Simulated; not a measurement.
**PbSe: how the settings move a single-point run**

Question: which choices in the input matter for PbSe? The cell is built on a prototype (CsCl type) and needn't be the phase found in nature.

Computed with an electronic-structure code (reference: DFT, PBE, plane waves, PAW, unless a step's input says otherwise).

7 further runs of the same task are left out: 7 that didn't finish.

## Step 1: The system as given

Symmetry: Pm-3m, No. 221, cubic system. The conventional cell has a = 3.768 Å, b = 3.768 Å, c = 3.768 Å, α = 90.00°, β = 90.00°, γ = 90.00°. Pb (site symmetry m-3m) has 8 Se at 3.26 Å as nearest neighbours. Se (site symmetry m-3m) has 8 Pb at 3.26 Å as nearest neighbours.

Structure file:

```xyz
2
Lattice="3.7682 0.0000 0.0000 0.0000 3.7682 0.0000 0.0000 0.0000 3.7682" Properties=species:S:1:pos:R:3 pbc="T T T"
Pb    0.0000    0.0000    0.0000
Se    1.8841    1.8841    1.8841
```

## Step 2: Reference

input.yaml

```yaml
crystal:
  lattice:
    - [3.7681579134, 0.0, 0.0]
    - [0.0, 3.7681579134, 0.0]
    - [0.0, 0.0, 3.7681579134]
  atoms:
    - { symbol: Pb, position: [0.0, 0.0, 0.0] }
    - { symbol: Se, position: [0.5, 0.5, 0.5] }
kpoints:
  mp_grid: { grid: [6, 6, 6] }
hamiltonian:
  xc: pbe
scf:
  occupations: { method: fermi_dirac, width: 0.02 }
  n_extra_bands: 4
output:
  forces: true
  stress: true
  eigenvalues: true
```

Started as:

```sh
$ dft run input.yaml --threads 4 --pin off --max-ram 3686MiB --backend cpu --events-out ev --progress --plain --runs-dir out
```

The log of the run (excerpt; [...] marks lines left out):

```text
Warning: RAYON_NUM_THREADS=4 ignored (pool sized by the plan → 4); use --threads N
scf.n_extra_bands = 4 over 15 filled bands (N_el = 30.0): the run solves 19 bands
[...]
Pseudopotentials: kind: paw
Pseudopotential: Pb, paw, valence charge 14, recommended cutoff 420 eV (normal), Pb.paw
Pseudopotential: Se, paw, valence charge 16, recommended cutoff 420 eV (normal), Se.paw
Functional definition: PBE
[...]
Crystal: 2 atoms, lattice volume = 53.504 Å³
Basis set: ecut = 420 eV, 1021 PW (Γ), exchange–correlation on 54×54×54 points (8 copies of the dense FFT grid, shifted against one another)
Bands: 19, of which v1, the nominal top of the filled ones, is band 15 counted from 1 (14 counted from 0)
Symmetry: 48 space group operations
Space group: Pm-3m (ITA 221), of the structure as read, at distance tolerance 3.8e-5 Å
k-points: 20 of 216
[...]
SCF iter   1: F=—  HF=-17376.133419 eV  |F-HF|=—  |Δ(HF+E_count)|=         —  Δρ=6.23e-4  dr2=1.94e-4  ethr=1.77e-3  ⟨swp⟩=6.9  Hψ=1889  notcnv=0
[...]
SCF iter   6: F=-17376.132915 eV  HF=-17376.132915 eV  |F-HF|=3.60e-8  |Δ(HF+E_count)|=   8.76e-8  Δρ=6.68e-6  dr2=2.77e-8  ethr=3.33e-10  ⟨swp⟩=4.7  Hψ=1490  notcnv=0
[...]
SCF converged after 6 iterations
Free energy (F): -17376.132915 eV
[...]
E sigma→0 (E₀):  -17376.131996 eV
Entropy (-TS):   -0.001838 eV (-0.919 meV/atom)
Fermi energy:    9.767398 eV
[...]
--- Forces (eV/Å), atoms counted from 1 ---
  atom   1  Pb    -0.00000000     0.00000000     0.00000000
  atom   2  Se     0.00000000     0.00000000     0.00000000
[...]
--- Stress (GPa, compression-positive) ---
        0.490361      -0.000000       0.000000
        0.000000       0.490361       0.000000
        0.000000       0.000000       0.490361
  P = ⅓ Tr σ = 0.4904 GPa (4.904 kbar)
--- Band table (eV; the first three rows and the last of 20) ---
  k-point 0: bands = ["-37.0789", "-37.0789", "-37.0789", "-37.0785", "-37.0785", "-7.2366", "-7.2366", "-7.0813", "-7.0813", "-7.0813", "-3.5568", "2.6934", "8.2068", "8.2068", "8.2068", "14.8424", "14.8424", "15.8711", "15.8711"]
[...]
```

It took 0.7 s on 4 threads of an x86-64 CPU, shared host; peak memory 0.38 GiB.

## Step 3: Changing settings: pseudopotentials.kind nc

Edit input.yaml of step 2 so:

```diff
@@ -12,2 +12,3 @@
   xc: pbe
+  pseudopotentials: { kind: nc }
 scf:
```

Started as:

```sh
$ dft run input.yaml --threads 4 --pin off --max-ram 3686MiB --backend cpu --events-out ev --progress --plain --runs-dir out
```

The log of the run (excerpt; [...] marks lines left out):

```text
Warning: RAYON_NUM_THREADS=4 ignored (pool sized by the plan → 4); use --threads N
scf.n_extra_bands = 4 over 15 filled bands (N_el = 30.0): the run solves 19 bands
[...]
Pseudopotentials: kind: nc
Pseudopotential: Pb, nc, valence charge 14, recommended cutoff 850 eV (normal), Pb.nc.paw
Pseudopotential: Se, nc, valence charge 16, recommended cutoff 1170.089609 eV (normal), Se.nc.paw
[... 1 set-up line as earlier in the session ...]
[...]
Crystal: 2 atoms, lattice volume = 53.504 Å³
Basis set: ecut = 1170.089609 eV, 4945 PW (Γ), exchange–correlation on 90×90×90 points (8 copies of the dense FFT grid, shifted against one another)
Bands: 19, of which v1, the nominal top of the filled ones, is band 15 counted from 1 (14 counted from 0)
[... 2 set-up lines as earlier in the session ...]
k-points: 20 of 216
[...]
SCF iter   1: F=—  HF=-5554.495596 eV  |F-HF|=—  |Δ(HF+E_count)|=         —  Δρ=2.33e-2  dr2=5.46e-1  ethr=3.10e-3  ⟨swp⟩=14.4  Hψ=3515  notcnv=0
[...]
SCF iter   8: F=-5554.343443 eV  HF=-5554.343443 eV  |F-HF|=2.05e-10  |Δ(HF+E_count)|=   3.65e-8  Δρ=2.90e-6  dr2=2.47e-9  ethr=3.33e-10  ⟨swp⟩=13.2  Hψ=2730  notcnv=0
[...]
SCF converged after 8 iterations
Free energy (F): -5554.343443 eV
[...]
E sigma→0 (E₀):  -5554.342526 eV
Entropy (-TS):   -0.001834 eV (-0.917 meV/atom)
Fermi energy:    10.268068 eV
[...]
--- Forces (eV/Å), atoms counted from 1 ---
  atom   1  Pb    -0.00000000    -0.00000000    -0.00000000
  atom   2  Se     0.00000000    -0.00000000     0.00000000
[...]
--- Stress (GPa, compression-positive) ---
        0.494116       0.000000       0.000000
        0.000000       0.494116       0.000000
        0.000000       0.000000       0.494116
  P = ⅓ Tr σ = 0.4941 GPa (4.941 kbar)
--- Band table (eV; the first three rows and the last of 20) ---
  k-point 0: bands = ["-36.6294", "-36.6294", "-36.6290", "-36.6290", "-36.6290", "-6.7398", "-6.7398", "-6.5833", "-6.5833", "-6.5833", "-3.0609", "3.1828", "8.7054", "8.7054", "8.7054", "15.3403", "15.3403", "16.3729", "16.3729"]
[...]
```

It took 1.7 s on 4 threads of an x86-64 CPU, shared host; peak memory 0.47 GiB.

After a change of potentials the difference of the totals has no physical meaning; pressure, gap, moments and forces, where computed, barely move. The two sets of potentials agree on what can be compared.

## Step 4: Variant: ecutwfc 200

Edit input.yaml of step 2 so:

```diff
@@ -19 +19,3 @@
   eigenvalues: true
+basis:
+  ecutwfc: 200
```

Started as:

```sh
$ dft run input.yaml --threads 4 --pin off --max-ram 3686MiB --backend cpu --events-out ev --progress --plain --runs-dir out
```

The log of the run (excerpt; [...] marks lines left out):

```text
Warning: basis.ecutwfc = 200 eV is below the records' recommended 420 eV, and the density's cutoff is lower with it unless basis.ecutrho_ratio is high enough to keep the records' density cutoff: compare with a run at a higher cutoff
Warning: RAYON_NUM_THREADS=4 ignored (pool sized by the plan → 4); use --threads N
scf.n_extra_bands = 4 over 15 filled bands (N_el = 30.0): the run solves 19 bands
[...]
[... 4 set-up lines as earlier in the session ...]
[...]
Crystal: 2 atoms, lattice volume = 53.504 Å³
Basis set: ecut = 200 eV, 341 PW (Γ), exchange–correlation on 36×36×36 points (8 copies of the dense FFT grid, shifted against one another)
Bands: 19, of which v1, the nominal top of the filled ones, is band 15 counted from 1 (14 counted from 0)
[... 2 set-up lines as earlier in the session ...]
k-points: 20 of 216
[...]
SCF iter   1: F=—  HF=-17368.894246 eV  |F-HF|=—  |Δ(HF+E_count)|=         —  Δρ=5.26e-2  dr2=7.93e-1  ethr=1.77e-3  ⟨swp⟩=5.5  Hψ=1729  notcnv=0
[...]
SCF iter   7: F=-17367.980453 eV  HF=-17367.980453 eV  |F-HF|=2.20e-9  |Δ(HF+E_count)|=   4.72e-8  Δρ=2.95e-6  dr2=3.79e-9  ethr=3.33e-10  ⟨swp⟩=5.0  Hψ=1453  notcnv=0
[...]
SCF converged after 7 iterations
Free energy (F): -17367.980453 eV
[...]
E sigma→0 (E₀):  -17367.979894 eV
Entropy (-TS):   -0.001118 eV (-0.559 meV/atom)
Fermi energy:    9.853001 eV
[...]
--- Forces (eV/Å), atoms counted from 1 ---
  atom   1  Pb    -0.00000000     0.00000000     0.00000000
  atom   2  Se     0.00000000     0.00000000    -0.00000000
[...]
--- Stress (GPa, compression-positive) ---
        0.032849       0.000000       0.000000
        0.000000       0.032849       0.000000
        0.000000       0.000000       0.032849
  P = ⅓ Tr σ = 0.0328 GPa (0.328 kbar)
--- Band table (eV; the first three rows and the last of 20) ---
  k-point 0: bands = ["-40.0551", "-40.0551", "-39.9622", "-39.9622", "-39.9622", "-8.1388", "-8.1388", "-7.8159", "-7.8159", "-7.8159", "-3.5849", "2.4113", "8.2973", "8.2973", "8.2973", "14.9900", "14.9900", "16.1182", "16.1182"]
[...]
```

Run time: 0.5 s. Hardware: 4 threads of an x86-64 CPU, shared host; peak memory 0.35 GiB.

Changing the cutoff moves the energy by +4.08 eV/atom, and the pressure goes from 0.5 to 0.0 GPa. The lower cutoff gives the higher energy: the smaller basis describes the state less well. The log warns that the cutoff is under what these potentials recommend, so the shift is basis error.

## Step 5: Changed: ecutwfc 900

Edit input.yaml of step 2 so:

```diff
@@ -19 +19,3 @@
   eigenvalues: true
+basis:
+  ecutwfc: 900
```

Started as:

```sh
$ dft run input.yaml --threads 4 --pin off --max-ram 3686MiB --backend cpu --events-out ev --progress --plain --runs-dir out
```

The log of the run (excerpt; [...] marks lines left out):

```text
Warning: RAYON_NUM_THREADS=4 ignored (pool sized by the plan → 4); use --threads N
scf.n_extra_bands = 4 over 15 filled bands (N_el = 30.0): the run solves 19 bands
[...]
[... 4 set-up lines as earlier in the session ...]
[...]
Crystal: 2 atoms, lattice volume = 53.504 Å³
Basis set: ecut = 900 eV, 3239 PW (Γ), exchange–correlation on 80×80×80 points (8 copies of the dense FFT grid, shifted against one another)
Bands: 19, of which v1, the nominal top of the filled ones, is band 15 counted from 1 (14 counted from 0)
[... 2 set-up lines as earlier in the session ...]
k-points: 20 of 216
[...]
SCF iter   1: F=—  HF=-17376.134619 eV  |F-HF|=—  |Δ(HF+E_count)|=         —  Δρ=6.39e-4  dr2=1.97e-4  ethr=1.77e-3  ⟨swp⟩=6.8  Hψ=1904  notcnv=0
[...]
SCF iter   6: F=-17376.134202 eV  HF=-17376.134202 eV  |F-HF|=5.09e-9  |Δ(HF+E_count)|=   3.88e-9  Δρ=3.99e-6  dr2=5.28e-9  ethr=3.33e-10  ⟨swp⟩=5.0  Hψ=1546  notcnv=0
[...]
SCF converged after 6 iterations
Free energy (F): -17376.134202 eV
[...]
E sigma→0 (E₀):  -17376.133283 eV
Entropy (-TS):   -0.001839 eV (-0.919 meV/atom)
Fermi energy:    9.767322 eV
[...]
--- Forces (eV/Å), atoms counted from 1 ---
  atom   1  Pb    -0.00000000     0.00000000     0.00000000
  atom   2  Se     0.00000000    -0.00000000    -0.00000000
[...]
--- Stress (GPa, compression-positive) ---
        0.489075       0.000000       0.000000
       -0.000000       0.489075       0.000000
        0.000000      -0.000000       0.489075
  P = ⅓ Tr σ = 0.4891 GPa (4.891 kbar)
--- Band table (eV; the first three rows and the last of 20) ---
  k-point 0: bands = ["-37.0815", "-37.0815", "-37.0815", "-37.0810", "-37.0810", "-7.2371", "-7.2371", "-7.0818", "-7.0818", "-7.0818", "-3.5568", "2.6933", "8.2068", "8.2068", "8.2068", "14.8418", "14.8418", "15.8711", "15.8711"]
[...]
```

Wall time 1.3 s (4 threads of an x86-64 CPU, shared host); peak memory 0.52 GiB.

Changing the cutoff moves the energy by -0.6 meV/atom. More plane waves (900 against 420 eV) lower the energy, so the reference carries about that much basis error.

## Step 6: Changing settings: ecutwfc 500

Edit input.yaml of step 2 so:

```diff
@@ -19 +19,3 @@
   eigenvalues: true
+basis:
+  ecutwfc: 500
```

Started as:

```sh
$ dft run input.yaml --threads 4 --pin off --max-ram 3686MiB --backend cpu --events-out ev --progress --plain --runs-dir out
```

The log of the run (excerpt; [...] marks lines left out):

```text
Warning: RAYON_NUM_THREADS=4 ignored (pool sized by the plan → 4); use --threads N
scf.n_extra_bands = 4 over 15 filled bands (N_el = 30.0): the run solves 19 bands
[...]
[... 4 set-up lines as earlier in the session ...]
[...]
Crystal: 2 atoms, lattice volume = 53.504 Å³
Basis set: ecut = 500 eV, 1357 PW (Γ), exchange–correlation on 60×60×60 points (8 copies of the dense FFT grid, shifted against one another)
Bands: 19, of which v1, the nominal top of the filled ones, is band 15 counted from 1 (14 counted from 0)
[... 2 set-up lines as earlier in the session ...]
k-points: 20 of 216
[...]
SCF iter   1: F=—  HF=-17376.134384 eV  |F-HF|=—  |Δ(HF+E_count)|=         —  Δρ=6.38e-4  dr2=1.98e-4  ethr=1.77e-3  ⟨swp⟩=6.8  Hψ=1904  notcnv=0
[...]
SCF iter   6: F=-17376.133882 eV  HF=-17376.133882 eV  |F-HF|=7.11e-9  |Δ(HF+E_count)|=   5.33e-9  Δρ=3.84e-6  dr2=4.53e-9  ethr=3.33e-10  ⟨swp⟩=5.0  Hψ=1547  notcnv=0
[...]
SCF converged after 6 iterations
Free energy (F): -17376.133882 eV
[...]
E sigma→0 (E₀):  -17376.132963 eV
Entropy (-TS):   -0.001839 eV (-0.919 meV/atom)
Fermi energy:    9.767372 eV
[...]
--- Forces (eV/Å), atoms counted from 1 ---
  atom   1  Pb    -0.00000000    -0.00000000     0.00000000
  atom   2  Se     0.00000000    -0.00000000     0.00000000
[...]
--- Stress (GPa, compression-positive) ---
        0.489948       0.000000       0.000000
        0.000000       0.489948       0.000000
        0.000000       0.000000       0.489948
  P = ⅓ Tr σ = 0.4899 GPa (4.899 kbar)
--- Band table (eV; the first three rows and the last of 20) ---
  k-point 0: bands = ["-37.0813", "-37.0813", "-37.0813", "-37.0809", "-37.0809", "-7.2370", "-7.2370", "-7.0817", "-7.0817", "-7.0817", "-3.5568", "2.6933", "8.2068", "8.2068", "8.2068", "14.8422", "14.8422", "15.8711", "15.8711"]
[...]
```

Run time: 0.79 s. Hardware: 4 threads of an x86-64 CPU, shared host; peak memory 0.41 GiB.

Changing the cutoff hardly moves the energy: -0.5 meV/atom.

## Step 7: Changed: occupations.method gaussian, occupations.width 0.5

Edit input.yaml of step 2 so:

```diff
@@ -13,3 +13,3 @@
 scf:
-  occupations: { method: fermi_dirac, width: 0.02 }
+  occupations: { method: gaussian, width: 0.5 }
   n_extra_bands: 4
```

Started as:

```sh
$ dft run input.yaml --threads 4 --pin off --max-ram 3686MiB --backend cpu --events-out ev --progress --plain --runs-dir out
```

The log of the run (excerpt; [...] marks lines left out):

```text
Warning: RAYON_NUM_THREADS=4 ignored (pool sized by the plan → 4); use --threads N
scf.n_extra_bands = 4 over 15 filled bands (N_el = 30.0): the run solves 19 bands
[...]
[... 4 set-up lines as earlier in the session ...]
[...]
Crystal: 2 atoms, lattice volume = 53.504 Å³
Basis set: ecut = 420 eV, 1021 PW (Γ), exchange–correlation on 54×54×54 points (8 copies of the dense FFT grid, shifted against one another)
Bands: 19, of which v1, the nominal top of the filled ones, is band 15 counted from 1 (14 counted from 0)
[... 2 set-up lines as earlier in the session ...]
k-points: 20 of 216
[...]
SCF iter   1: F=—  HF=-17376.187821 eV  |F-HF|=—  |Δ(HF+E_count)|=         —  Δρ=1.97e-3  dr2=4.97e-3  ethr=1.77e-3  ⟨swp⟩=5.3  Hψ=1664  notcnv=0
[...]
SCF iter   7: F=-17376.185990 eV  HF=-17376.185990 eV  |F-HF|=4.66e-10  |Δ(HF+E_count)|=   5.77e-8  Δρ=3.84e-6  dr2=8.37e-9  ethr=3.33e-10  ⟨swp⟩=5.2  Hψ=1781  notcnv=0
[...]
SCF converged after 7 iterations
Free energy (F): -17376.185990 eV
[...]
E sigma→0 (E₀):  -17376.138077 eV
Entropy (-TS):   -0.095825 eV (-47.912 meV/atom)
Fermi energy:    9.866739 eV
[...]
--- Forces (eV/Å), atoms counted from 1 ---
  atom   1  Pb     0.00000000     0.00000000     0.00000000
  atom   2  Se     0.00000000     0.00000000    -0.00000000
[...]
--- Stress (GPa, compression-positive) ---
        0.555752       0.000000       0.000000
       -0.000000       0.555752       0.000000
       -0.000000      -0.000000       0.555752
  P = ⅓ Tr σ = 0.5558 GPa (5.558 kbar)
--- Band table (eV; the first three rows and the last of 20) ---
  k-point 0: bands = ["-37.1595", "-37.1595", "-37.1595", "-37.1590", "-37.1590", "-7.1909", "-7.1909", "-7.0365", "-7.0365", "-7.0365", "-3.5908", "2.6978", "8.1771", "8.1771", "8.1771", "14.8336", "14.8336", "15.8733", "15.8733"]
[...]
```

Run time: 0.66 s. Hardware: 4 threads of an x86-64 CPU, shared host; peak memory 0.39 GiB.

Changing the smearing moves the energy by -3.0 meV/atom (σ→0 values). Cost: 7 SCF cycles against 6.

## Step 8: Changed: mp_grid.shift [0, 0, 0.5]

Edit input.yaml of step 2 so:

```diff
@@ -9,3 +9,3 @@
 kpoints:
-  mp_grid: { grid: [6, 6, 6] }
+  mp_grid: { grid: [6, 6, 6], shift: [0, 0, 0.5] }
 hamiltonian:
```

Started as:

```sh
$ dft run input.yaml --threads 4 --pin off --max-ram 3686MiB --backend cpu --events-out ev --progress --plain --runs-dir out
```

The log of the run (excerpt; [...] marks lines left out):

```text
Warning: crystal.symmetry: narrowed to the stabiliser of the k-point mesh — unitary ops 48 → 16; excluded 32 operations that carry a point of the 6×6×6 mesh (shift [0, 0, 0.5]) off the mesh (the run samples exactly the mesh kpoints.mp_grid names, as under crystal.symmetry.detect: false, [...]
Warning: RAYON_NUM_THREADS=4 ignored (pool sized by the plan → 4); use --threads N
scf.n_extra_bands = 4 over 15 filled bands (N_el = 30.0): the run solves 19 bands
[...]
[... 4 set-up lines as earlier in the session ...]
[...]
Crystal: 2 atoms, lattice volume = 53.504 Å³
Basis set: ecut = 420 eV, 1021 PW (Γ), exchange–correlation on 54×54×54 points (8 copies of the dense FFT grid, shifted against one another)
Bands: 19, of which v1, the nominal top of the filled ones, is band 15 counted from 1 (14 counted from 0)
Symmetry: 16 space group operations
k-points: 30 of 216
[...]
SCF iter   1: F=—  HF=-17376.137910 eV  |F-HF|=—  |Δ(HF+E_count)|=         —  Δρ=7.44e-4  dr2=3.31e-4  ethr=1.77e-3  ⟨swp⟩=6.5  Hψ=2754  notcnv=0
[...]
SCF iter   6: F=-17376.137312 eV  HF=-17376.137312 eV  |F-HF|=2.61e-9  |Δ(HF+E_count)|=   9.79e-9  Δρ=2.97e-6  dr2=3.03e-9  ethr=2.67e-10  ⟨swp⟩=2.7  Hψ=1971  notcnv=0
[...]
SCF converged after 6 iterations
Free energy (F): -17376.137312 eV
[...]
E sigma→0 (E₀):  -17376.136342 eV
Entropy (-TS):   -0.001939 eV (-0.969 meV/atom)
Fermi energy:    9.671798 eV
[...]
--- Forces (eV/Å), atoms counted from 1 ---
  atom   1  Pb     0.00000000     0.00000000     0.00000000
  atom   2  Se     0.00000000    -0.00000000     0.00000000
[...]
--- Stress (GPa, compression-positive) ---
        0.704122       0.000000       0.000000
        0.000000       0.704122       0.000000
        0.000000       0.000000       0.815455
  P = ⅓ Tr σ = 0.7412 GPa (7.412 kbar)
--- Band table (eV; the first three rows and the last of 30) ---
  k-point 0: bands = ["-37.0671", "-37.0671", "-37.0667", "-37.0666", "-37.0661", "-7.2332", "-7.2262", "-7.0818", "-7.0818", "-7.0779", "-3.5009", "2.5872", "8.1684", "8.2710", "8.2710", "14.7382", "14.8964", "15.6975", "15.6975"]
[...]
```

It took 0.72 s on 4 threads of an x86-64 CPU, shared host; peak memory 0.41 GiB.

Changing the k-point mesh moves the energy by -2.2 meV/atom. The energy is not variational in the mesh, so the sign tells nothing.

## Step 9: Comparison

```csv
run,ending,energy change,pressure (GPa),gap (eV),force (eV/Å),cycles,time
reference,converged,0,0.5,0.00,0.00,6,0.7 s
1: pseudopotentials.kind nc,converged,not comparable,0.5,0.00,0.00,8,1.7 s
2: ecutwfc 200,converged,+4.08 eV/atom,0.0,0.00,0.00,7,0.5 s
3: ecutwfc 900,converged,-0.6 meV/atom,0.5,0.00,0.00,6,1.3 s
4: ecutwfc 500,converged,-0.5 meV/atom,0.5,0.00,0.00,6,0.79 s
"5: occupations.method gaussian, occupations.width 0.5",converged,-3.0 meV/atom (σ→0),0.6,0.00,0.00,7,0.66 s
"6: mp_grid.shift [0, 0, 0.5]",converged,-2.2 meV/atom,0.7,0.00,0.00,6,0.72 s
```

Residual by cycle in the longest SCF loop of each run; runs are numbered as in the table. The quantity is the density residual dr2, in eV.

```csv
cycle,reference,run 1,run 2,run 3,run 4,run 5,run 6
1,1.9e-4,0.546,0.793,2.0e-4,2.0e-4,0.00497,3.3e-4
2,3.2e-5,0.0866,0.17,3.3e-5,3.2e-5,0.00133,3.1e-5
3,1.2e-5,0.00442,0.004,1.1e-5,1.0e-5,5.7e-5,1.2e-5
4,1.9e-6,0.00103,5.8e-4,1.5e-6,1.4e-6,1.0e-5,8.8e-7
5,3.4e-7,1.8e-4,5.1e-6,1.2e-7,1.1e-7,1.7e-6,8.0e-8
6,2.8e-8,9.8e-6,1.9e-7,5.3e-9,4.5e-9,1.0e-7,3.0e-9
7,-,1.8e-7,3.8e-9,-,-,8.4e-9,-
8,-,2.5e-9,-,-,-,-,-
```

What this shows: Semilocal functionals close small gaps, so the missing gap need not be the real solid's. Run 2 ran under the cutoff that the potentials recommend, as the log warns, so basis error is mixed into its values, and swamps them where the cutoff is far short.
